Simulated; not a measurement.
# Ga3BO3: one candidate of a structure search, part 3 of 3

The task: take a trial cell of Ga3BO3 to zero force and stress.

DFT PBE, scalar-relativistic, plane waves, PAW. The steps go on from the part before.

## 5. Spin check on a coarse mesh

The input, input.yaml:

```yaml
crystal:
  lattice:
    - [4.2513989509, 0.0, 0.0]
    - [0.0, 4.2513989509, 0.0]
    - [0.0, 0.0, 4.2513989509]
  atoms:
    - { symbol: Ga, position: [0.5, 0.0, 0.0] }
    - { symbol: Ga, position: [0.0, 0.5, 0.0] }
    - { symbol: Ga, position: [0.0, 0.0, 0.5] }
    - { symbol: B, position: [0.0, 0.0, 0.0] }
    - { symbol: O, position: [0.0, 0.5, 0.5], spin: 1.0 }
    - { symbol: O, position: [0.5, 0.0, 0.5], spin: 1.0 }
    - { symbol: O, position: [0.5, 0.5, 0.0], spin: 1.0 }
basis:
  ecutwfc: 420
kpoints:
  mp_grid: { grid: [4, 4, 4] }
hamiltonian:
  xc: pbe
scf:
  occupations: { method: gaussian, width: 0.1 }
  lower_state_search: "off"
output:
  forces: true
  stress: true
  eigenvalues: true
  populations: true
magnetization:
  spin_polarized: true
```

Run with:

```console
$ dft run input.yaml --threads 1 --pin off --max-ram 2048MiB --backend cpu --events-out ev --progress --plain --runs-dir out
```

Output, cut to the lines that bear on the results:

```text
[...]
SCF converged after 20 iterations
Magnetization: -0.0000 μB (30.0000 up, 30.0000 down)
Absolute magnetization: 0.0000 μB (∫|ρ↑−ρ↓|, with the PAW one-centre terms)
Spin contamination: 0.0000 ħ² per cell (⟨S²⟩ above its minimum at these occupations)
[...]
Free energy (F): -13203.111209 eV
[...]
E sigma→0 (E₀):  -13203.101116 eV
Entropy (-TS):   -0.020187 eV (-2.884 meV/atom)
Fermi energy:    8.771048 eV
[...]
        0.000000       0.000000       0.000508
  P = ⅓ Tr σ = 0.0005 GPa (0.005 kbar)
--- Band table (eV; the first three rows and the last of 20) ---
[...]
--- Löwdin populations: 7 sites ---
  site symbol       q [e]    m [muB]
     0     Ga     12.1006     0.0000
     1     Ga     12.1006     0.0000
     2     Ga     12.1006     0.0000
     3      B      3.7526    -0.0000
     4      O      6.5826    -0.0000
     5      O      6.5826    -0.0000
     6      O      6.5826    -0.0000
  spilling = 0.003298 (of n_electrons = 60.000000)
```

Wall time 15 s (1 thread of Arm Neoverse N1, shared host); peak memory 0.35 GiB.

Site by site:

```tsv
atom	Löwdin electrons
Ga1	12.10
Ga2	12.10
Ga3	12.10
B4	3.75
O5	6.58
O6	6.58
O7	6.58
```

The Löwdin counts miss 0.20 of the 60 electrons, which the atomic orbitals do not span, so they are no charges.

The same cell is solved with trial moments on O. The largest site moment that stays is 0.00 μB and the cell's total 0.00 μB. The workflow keeps spin only above 0.25 μB on a site, so the next run goes without spin.

## 6. Full relaxation

The end of the coarse run is made exact in the group found at a tolerance of 0.06 Å and reduced to its primitive cell.

The input, input.yaml:

```yaml
crystal:
  lattice:
    - [4.2513989509, 0.0, 0.0]
    - [0.0, 4.2513989509, 0.0]
    - [0.0, 0.0, 4.2513989509]
  atoms:
    - { symbol: Ga, position: [0.5, 0.0, 0.0] }
    - { symbol: Ga, position: [0.0, 0.5, 0.0] }
    - { symbol: Ga, position: [0.0, 0.0, 0.5] }
    - { symbol: B, position: [0.0, 0.0, 0.0] }
    - { symbol: O, position: [0.0, 0.5, 0.5] }
    - { symbol: O, position: [0.5, 0.0, 0.5] }
    - { symbol: O, position: [0.5, 0.5, 0.0] }
basis:
  ecutwfc: 420
kpoints:
  mp_grid: { grid: [10, 10, 10] }
hamiltonian:
  xc: pbe
scf:
  occupations: { method: gaussian, width: 0.1 }
output:
  forces: true
  stress: true
  eigenvalues: true
  write_density: true
  write_potential: true
  elf: true
  volumetric_format: npy
relax:
  adjacent_minimum: "off"
  f_tol: 0.01
  max_steps: 80
  cell: { stress_tol: 0.05 }
```

Run with:

```console
$ dft run input.yaml --threads 1 --pin off --max-ram 2048MiB --backend cpu --events-out ev --progress --plain --runs-dir out
```

Output, cut to the lines that bear on the results:

```text
Warning: RAYON_NUM_THREADS=1 ignored (pool sized by the plan → 1); use --threads N
[...]
[... 5 set-up lines as earlier in the session ...]
[...]
Crystal: 7 atoms, lattice volume = 76.841 Å³
[...]
  cell:  # Å, volume = 76.8415 Å³
    - [4.2513989509, 0.0, 0.0]
    - [0.0, 4.2513989509, 0.0]
    - [0.0, 0.0, 4.2513989509]
  atoms:
    - { symbol: Ga, position: [0.5, 0.0, 0.0] }
    - { symbol: Ga, position: [0.0, 0.5, 0.0] }
    - { symbol: Ga, position: [0.0, 0.0, 0.5] }
    - { symbol: B, position: [0.0, 0.0, 0.0] }
    - { symbol: O, position: [0.0, 0.5, 0.5] }
    - { symbol: O, position: [0.5, 0.0, 0.5] }
    - { symbol: O, position: [0.5, 0.5, 0.0] }
```

It took 42 s on 1 thread of Arm Neoverse N1, shared host; peak memory 0.42 GiB.

Step by step:

```csv
step,E - E(step 1) (eV/cell),largest force component (eV/Å),pressure (GPa),volume (Å³)
1,0.0000,0.0000,-0.03,76.84
2,0.0000,0.0000,-0.03,76.84
```

Step 1 is the start. Step 2 repeats the geometry before it on a plane-wave basis chosen anew for that cell, so its energy need not be comparable with the rows above.

|  | before | after | change |
| --- | --- | --- | --- |
| a (Å) | 4.251 | 4.251 | 0.0 % |
| b (Å) | 4.251 | 4.251 | 0.0 % |
| c (Å) | 4.251 | 4.251 | 0.0 % |
| volume (Å³/atom) | 10.98 | 10.98 | 0.0 % |
| shortest distance (Å) | 2.126 | 2.126 | 0.0 % |
| space group (0.01 Å) | Pm-3m | Pm-3m | same |

The run keeps the 48 symmetry operations of the start, so it could not have lowered the symmetry.

Density in a lattice plane of the grid's cell (edges 4.25 and 4.25 Å, at 0.000 of the third edge), which holds Ga and B and O.

Ten even steps from ' ' (0.20 e/Å³) to '@' (52.78 e/Å³):
```
                    ..==**==..                  
                      ......                    
                                                
                                                
                                                
                                                
                                                
....                                          ..
**==..                ......                ..==
@@**::                ......                ::**
**==..                ......                ..==
....                                          ..
                                                
                                                
                                                
                                                
                                                
                      ......                    
                    ..==**==..                  
                    ::**@@**::                  
```
Columns run along the first of these edges and rows up along the second, over one cell in 24 and 20 even steps from the bottom left corner. Atoms in the plane (fractional): Ga at (0.50, 0.00), Ga at (0.00, 0.50), B at (0.00, 0.00), O at (0.50, 0.50).

ELF in the same plane.

Ten even steps from '0' (0.01) to '9' (0.77):
```
003799642100000124699730
346898643210001234689864
889987532221112223578998
999875432222222223457899
776654222233333222245667
444332223567776532223344
222222235799999753222222
001222258999999985222210
000122369997579996322100
500112369985358996321100
000122369997579996322100
001222258999999985222210
222222235799999753222222
444332223567776532223344
776654222233333222245667
999875432222222223457899
889987532221112223578998
346898643210001234689864
003799642100000124699730
002699742100500124799620
```
Columns run along the first of these edges and rows up along the second, over one cell in 24 and 20 even steps from the bottom left corner. Atoms in the plane (fractional): Ga at (0.50, 0.00), Ga at (0.00, 0.50), B at (0.00, 0.00), O at (0.50, 0.50).

Both are smooth fields of the valence electrons: close to the nuclei they are not physical.

Outside the cores ELF peaks at 0.88 beside O, off the lines to its neighbours, 0.6 Å from O; 0.79 on the B–Ga line, 0.8 Å from B.

## 7. Outcome

The summary covers parts 1 to 3. Changes of volume or cell count from the first structure of part 1.

```
                                                              quantity                                                                      value
                                symmetry at the end (tolerance 0.05 Å)                                                space group Pm-3m (No. 221)
                                                     conventional cell  a = 4.251 Å, b = 4.251 Å, c = 4.251 Å, α = 90.00°, β = 90.00°, γ = 90.00°
                                                                volume                                                              10.98 Å³/atom
energy over the elements (uncorrected; H, N, O, F and Cl as molecules)                                                              -0.46 eV/atom
                                                       gap on the mesh                                                               none (metal)
```

The space group Pm-3m (No. 221) is kept, and the volume per atom shrinks by 17.5 % from the first guess. It lies below the elements, which doesn't yet make it stable: competing phases were not computed in this session. No finished test with a distortion of lower symmetry is shown, so the end may be a saddle point. Some metallic runs here have no spin polarisation while others do, so their energies compare only roughly. Other magnetic orders were not searched.
